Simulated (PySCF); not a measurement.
# C₄H₆O₂Se: magnetic properties

Aim: compute the magnetic properties of C₄H₆O₂Se (`COC[Se]C=C=O`).

Programs: PySCF 2.14.0, with routines of our own; each step states its level. All values are computed. Atoms count from 0.

## Step 1: The system as given

13 atoms, charge 0, multiplicity 1; geometry from: GFN2-xTB.

## Step 2: Magnetic properties: GIAO CAM-B3LYP/pcSseg-1

Job settings and geometry (Å):

```
{"job": {"kind": "mag", "xc": "CAM-B3LYP", "basis": "pcSseg-1", "isotopologues": 2}, "charge": 0, "multiplicity": 1}
C     -2.228933     0.285959     0.094646
O     -0.984701    -0.051745    -0.468643
C     -0.221141    -0.884639     0.339168
Se     1.356227    -1.391235    -0.718507
C      2.066065     0.366506    -1.037817
C      2.918447     0.769706    -0.151983
O      3.664328     1.056936     0.689280
H     -2.100245     0.821965     1.042682
H     -2.730142     0.930041    -0.624755
H     -2.836250    -0.609565     0.273889
H     -0.745472    -1.815899     0.599136
H      0.111174    -0.383191     1.261147
H      1.726254     0.905648    -1.899716
```

With the program's defaults for keys left out, this is: GIAO CAM-B3LYP/pcSseg-1 magnetisability, rotational g tensor and spin-rotation constants, non-relativistic, gas phase.

Launch:

```console
OMP_NUM_THREADS=1 python excited_run.py task.json out
```

The driver reads the jobs from task.json and runs them one after another.

What it wrote:

```text
coarse grid: 53248 points
cycle   1  E = -2707.5281773494  dE =  1.645e-01  |g| = 1.098e+00  |ddm| = 3.388e+00
cycle   2  E = -2707.3414032872  dE =  1.868e-01  |g| = 1.439e+00  |ddm| = 1.392e+00
cycle   3  E = -2707.6669908651  dE = -3.256e-01  |g| = 2.957e-01  |ddm| = 9.626e-01
cycle   4  E = -2707.6802554719  dE = -1.326e-02  |g| = 1.045e-01  |ddm| = 2.132e-01
cycle   5  E = -2707.6821892484  dE = -1.934e-03  |g| = 2.177e-02  |ddm| = 7.613e-02
cycle   6  E = -2707.6822689191  dE = -7.967e-05  |g| = 4.971e-03  |ddm| = 1.599e-02
cycle   7  E = -2707.6822740901  dE = -5.171e-06  |g| = 1.498e-03  |ddm| = 5.958e-03
final grid: 112560 points
cycle   8  E = -2707.6822293314  dE = -3.454e-07  |g| = 1.813e-03  |ddm| = 3.213e-03
cycle   9  E = -2707.6822288085  dE =  5.229e-07  |g| = 2.474e-03  |ddm| = 2.997e-03
cycle  10  E = -2707.6822300765  dE = -1.268e-06  |g| = 3.846e-04  |ddm| = 1.725e-03
cycle  11  E = -2707.6822301057  dE = -2.918e-08  |g| = 8.876e-05  |ddm| = 2.667e-04
cycle  12  E = -2707.6822301118  dE = -6.075e-09  |g| = 3.652e-05  |ddm| = 2.730e-04
cycle  13  E = -2707.6822301122  dE = -4.015e-10  |g| = 9.597e-06  |ddm| = 6.367e-05
converged SCF energy = -2707.6822301122

Magnetisability tensor (1e-30 J/T^2)
    -1346.22       -5.81       43.75
       -5.81    -1292.13        9.05
       43.75        9.05    -1265.47
isotropic -1301.27   principal values   -1366.46  -1291.82  -1245.54
isotropic susceptibility -78.364 1e-6 cm^3/mol

Inertial axes            a          b          c
rot. const./GHz      2.5724     1.0829     0.8435
chi total           -81.075    -77.421    -76.598
chi diamagnetic    -527.887  -1188.874  -1449.724
chi paramagnetic    446.812   1111.454   1373.126
quadrupole/D A        1.256     -1.863      0.606
g nuclear            0.5232     0.5574     0.5370
g electronic        -0.5400    -0.5654    -0.5441
g total             -0.0168    -0.0080    -0.0071

Spin-rotation constants (kHz, H = +C I.J)
atom  isotope        aa         bb         cc
  7     1H       -0.264     -0.020     -0.038
  8     1H       -0.227     -0.093      0.017
  9     1H       -0.107     -0.050     -0.066
 10     1H       -0.108     -0.044     -0.064
 11     1H       -0.195     -0.017     -0.043
 12     1H       -0.262     -0.115      0.029
  0    13C*       0.421      0.235      0.205
  1    17O*      -0.219     -0.088     -0.044
  2    13C*       0.629      0.281      0.193
  3   77Se*       4.146      2.404      1.552
  4    13C*       0.319      0.142      0.135
  5    13C*       0.982      0.495      0.320
  6    17O*      -0.967     -0.368     -0.221
* in the singly substituted isotopologue

Isotopologues: g along a, b, c
2H    at 7,8,9,10,11,12    -0.0157    -0.0073    -0.0067
13C   at 0                 -0.0168    -0.0078    -0.0070
```

Wall time 39 s (1 thread of Arm Neoverse V1, shared host); peak memory 0.94 GiB.

In short:

| quantity | value |
| --- | --- |
| magnetisability | -1301·10⁻³⁰ J/T² |
| molar susceptibility | -78.4·10⁻⁶ cm³/mol |
| rotational g (a, b, c) | -0.0168, -0.0080, -0.0071 |

## Step 3: Magnetic properties: GIAO PW91/pcSseg-1, grid 3

The job, as its differences from that of step 2:

```diff
@@ -1,2 +1,2 @@
-{"job": {"kind": "mag", "xc": "CAM-B3LYP", "basis": "pcSseg-1", "isotopologues": 2}, "charge": 0, "multiplicity": 1}
+{"job": {"kind": "mag", "xc": "PW91", "basis": "pcSseg-1", "grid": 3, "scf": {"guess": "huckel"}}, "charge": 0, "multiplicity": 1}
 C     -2.228933     0.285959     0.094646
```

With the program's defaults for keys left out, this is: GIAO PW91/pcSseg-1 magnetisability, rotational g tensor and spin-rotation constants, non-relativistic, gas phase.

What it wrote:

```text
final grid: 163912 points
cycle   1  E = -2695.3264125844  dE =  8.917e+00  |g| = 7.352e+00  |ddm| = 9.052e+00
cycle   2  E = -2669.4460916040  dE =  2.588e+01  |g| = 9.911e+00  |ddm| = 5.895e+01
cycle   3  E = -2694.4609634710  dE = -2.501e+01  |g| = 4.576e+00  |ddm| = 6.227e+01
cycle   4  E = -2663.5974486986  dE =  3.086e+01  |g| = 1.113e+01  |ddm| = 3.116e+01
cycle   5  E = -2690.2739212486  dE = -2.668e+01  |g| = 7.085e+00  |ddm| = 1.268e+01
cycle   6  E = -2696.6957940696  dE = -6.422e+00  |g| = 5.463e+00  |ddm| = 2.645e+01
cycle   7  E = -2703.3380611171  dE = -6.642e+00  |g| = 3.978e+00  |ddm| = 1.633e+01
cycle   8  E = -2705.8337756160  dE = -2.496e+00  |g| = 2.797e+00  |ddm| = 3.250e+00
cycle   9  E = -2705.2928104715  dE =  5.410e-01  |g| = 2.658e+00  |ddm| = 2.449e+00
cycle  10  E = -2707.2909084511  dE = -1.998e+00  |g| = 1.351e+00  |ddm| = 2.889e+00
cycle  11  E = -2707.5030413822  dE = -2.121e-01  |g| = 9.258e-01  |ddm| = 1.704e+00
cycle  12  E = -2707.6398489590  dE = -1.368e-01  |g| = 6.558e-01  |ddm| = 1.556e+00
cycle  13  E = -2707.7471402448  dE = -1.073e-01  |g| = 1.213e-01  |ddm| = 6.748e-01
cycle  14  E = -2707.7501234056  dE = -2.983e-03  |g| = 5.937e-02  |ddm| = 1.583e-01
cycle  15  E = -2707.7508891489  dE = -7.657e-04  |g| = 2.135e-02  |ddm| = 6.236e-02
cycle  16  E = -2707.7509667886  dE = -7.764e-05  |g| = 6.842e-03  |ddm| = 1.566e-02
cycle  17  E = -2707.7509780657  dE = -1.128e-05  |g| = 3.320e-03  |ddm| = 7.695e-03
cycle  18  E = -2707.7509794604  dE = -1.395e-06  |g| = 1.846e-03  |ddm| = 4.190e-03
cycle  19  E = -2707.7509803785  dE = -9.181e-07  |g| = 3.075e-04  |ddm| = 2.270e-03
cycle  20  E = -2707.7509803974  dE = -1.889e-08  |g| = 8.593e-05  |ddm| = 3.794e-04
cycle  21  E = -2707.7509803991  dE = -1.716e-09  |g| = 4.944e-05  |ddm| = 1.798e-04
cycle  22  E = -2707.7509803996  dE = -4.989e-10  |g| = 1.186e-05  |ddm| = 4.365e-05
converged SCF energy = -2707.7509803996

Magnetisability tensor (1e-30 J/T^2)
    -1316.04       -9.72       40.53
       -9.72    -1264.86        3.56
       40.53        3.56    -1246.28
isotropic -1275.73   principal values   -1336.12  -1263.39  -1227.67
isotropic susceptibility -76.826 1e-6 cm^3/mol

Inertial axes            a          b          c
rot. const./GHz      2.5724     1.0829     0.8435
chi total           -79.323    -76.003    -75.151
chi diamagnetic    -527.431  -1188.505  -1449.089
chi paramagnetic    448.108   1112.502   1373.938
quadrupole/D A        1.308     -1.663      0.356
g nuclear            0.5232     0.5574     0.5370
g electronic        -0.5415    -0.5659    -0.5444
g total             -0.0184    -0.0085    -0.0075

Spin-rotation constants (kHz, H = +C I.J)
atom  isotope        aa         bb         cc
  7     1H       -0.261     -0.018     -0.036
  8     1H       -0.225     -0.093      0.019
  9     1H       -0.102     -0.048     -0.065
 10     1H       -0.098     -0.041     -0.063
 11     1H       -0.189     -0.013     -0.041
 12     1H       -0.260     -0.115      0.031
  0    13C*       0.435      0.243      0.214
  1    17O*      -0.270     -0.105     -0.057
  2    13C*       0.663      0.297      0.201
  3   77Se*       4.502      2.404      1.722
  4    13C*       0.346      0.151      0.139
  5    13C*       0.967      0.484      0.307
  6    17O*      -0.921     -0.366     -0.217
* in the singly substituted isotopologue
```

Run time: 56 s. Hardware: 1 thread of Arm Neoverse V1, shared host; peak memory 0.73 GiB.

From this job:

| quantity | value |
| --- | --- |
| magnetisability | -1276·10⁻³⁰ J/T² |
| molar susceptibility | -76.8·10⁻⁶ cm³/mol |
| rotational g (a, b, c) | -0.0184, -0.0085, -0.0075 |

## Step 4: Magnetic properties: GIAO X3LYP/pcSseg-0

The job, as its differences from that of step 3:

```diff
@@ -1,4 +1,4 @@
-{"job": {"kind": "mag", "xc": "PW91", "basis": "pcSseg-1", "grid": 3, "scf": {"guess": "huckel"}}, "charge": 0, "multiplicity": 1}
+{"job": {"kind": "mag", "xc": "X3LYP", "basis": "pcSseg-0", "scf": {"max_cycle": 76}}, "charge": 0, "multiplicity": 1}
 C     -2.228933     0.285959     0.094646
-O     -0.984701    -0.051745    -0.468643
+O      0.259531    -0.389449    -1.031932
 C     -0.221141    -0.884639     0.339168
```

With the program's defaults for keys left out, this is: GIAO X3LYP/pcSseg-0 magnetisability, rotational g tensor and spin-rotation constants, non-relativistic, gas phase.

What it wrote:

```text
final grid: 112560 points
cycle   1  E = -2703.6620517561  dE =  3.543e-01  |g| = 1.074e+00  |ddm| = 4.187e+00
cycle   2  E = -2702.3809225888  dE =  1.281e+00  |g| = 2.429e+00  |ddm| = 5.623e+00
cycle   3  E = -2703.9482476281  dE = -1.567e+00  |g| = 3.090e-01  |ddm| = 4.288e+00
cycle   4  E = -2703.9511815881  dE = -2.934e-03  |g| = 2.994e-01  |ddm| = 6.463e-01
cycle   5  E = -2703.9706117838  dE = -1.943e-02  |g| = 5.583e-02  |ddm| = 3.268e-01
cycle   6  E = -2703.9713067549  dE = -6.950e-04  |g| = 1.190e-02  |ddm| = 6.673e-02
cycle   7  E = -2703.9713403254  dE = -3.357e-05  |g| = 4.129e-03  |ddm| = 1.899e-02
cycle   8  E = -2703.9713423257  dE = -2.000e-06  |g| = 3.017e-03  |ddm| = 1.091e-02
cycle   9  E = -2703.9713451915  dE = -2.866e-06  |g| = 1.147e-03  |ddm| = 8.718e-03
cycle  10  E = -2703.9713456452  dE = -4.537e-07  |g| = 2.106e-04  |ddm| = 2.319e-03
cycle  11  E = -2703.9713456600  dE = -1.481e-08  |g| = 5.233e-05  |ddm| = 4.248e-04
cycle  12  E = -2703.9713456610  dE = -9.668e-10  |g| = 1.989e-05  |ddm| = 1.599e-04
converged SCF energy = -2703.9713456610

Magnetisability tensor (1e-30 J/T^2)
    -1304.06      265.56      152.25
      265.56     -659.03      322.93
      152.25      322.93     -764.61
isotropic -909.23   principal values   -1401.74  -1031.45   -294.51
isotropic susceptibility -54.755 1e-6 cm^3/mol

Inertial axes            a          b          c
rot. const./GHz      2.6284     1.2026     0.9401
chi total           -68.775    -36.299    -59.192
chi diamagnetic    -530.720  -1098.102  -1340.486
chi paramagnetic    461.945   1061.803   1281.294
quadrupole/D A       -8.338      1.348      6.990
g nuclear            0.5377     0.5634     0.5459
g electronic        -0.5704    -0.5999    -0.5659
g total             -0.0327    -0.0365    -0.0199

Spin-rotation constants (kHz, H = +C I.J)
atom  isotope        aa         bb         cc
  7     1H       -0.282     -0.015     -0.057
  8     1H       -0.269     -0.119      0.006
  9     1H       -0.103     -0.079     -0.083
 10     1H       -0.048     -0.064     -0.075
 11     1H       -0.196      0.008     -0.044
 12     1H       -0.277     -0.177      0.093
  0    13C*       0.542      0.352      0.225
  1    17O*       1.254      0.220     -0.009
  2    13C*       0.715      0.376      0.194
  3   77Se*       3.788      7.899      2.438
  4    13C*       0.605      0.332      0.394
  5    13C*       1.260      0.604      0.430
  6    17O*      -1.524     -0.528     -0.431
* in the singly substituted isotopologue
```

Wall time 12 s (1 thread of Arm Neoverse V1, shared host); peak memory 0.68 GiB.

It converged, yet the result is unsound: one atom of the first bond was moved so that the bond is 2.0 times as long.

## Step 5: The levels compared

| level | ξ (10⁻³⁰ J/T²) | g(a) | g(b) | gap (eV) | functions | time |
| --- | --- | --- | --- | --- | --- | --- |
| GIAO CAM-B3LYP/pcSseg-1 | -1301 | -0.0168 | -0.0080 | 7.81 | 173 | 39 s |
| GIAO PW91/pcSseg-1, grid 3 | -1276 | -0.0184 | -0.0085 | 3.15 | 173 | 56 s |

## Step 6: Outcome

```
                                                quantity                               value
       magnetisability (step 2, GIAO CAM-B3LYP/pcSseg-1)                    -1301·10⁻³⁰ J/T²
  molar susceptibility (step 2, GIAO CAM-B3LYP/pcSseg-1)                  -78.4·10⁻⁶ cm³/mol
rotational g (a, b, c) (step 2, GIAO CAM-B3LYP/pcSseg-1)           -0.0168, -0.0080, -0.0071
                         magnetisability over the levels           -1301 to -1276·10⁻³⁰ J/T²
                                                    runs  0 failed, 1 ended on unsound input
```

Steps that list no spin-orbit terms leave them out, which matters at and beside the heavy atoms. The magnetisability spreads by 2.0 % over 2 levels, from GIAO CAM-B3LYP/pcSseg-1 (39 s) to GIAO PW91/pcSseg-1, grid 3 (56 s); the runs took 39 s to 56 s. Two levels can agree by chance, so this spread shows no convergence. Vibrational averaging and real surroundings are missing from these values.
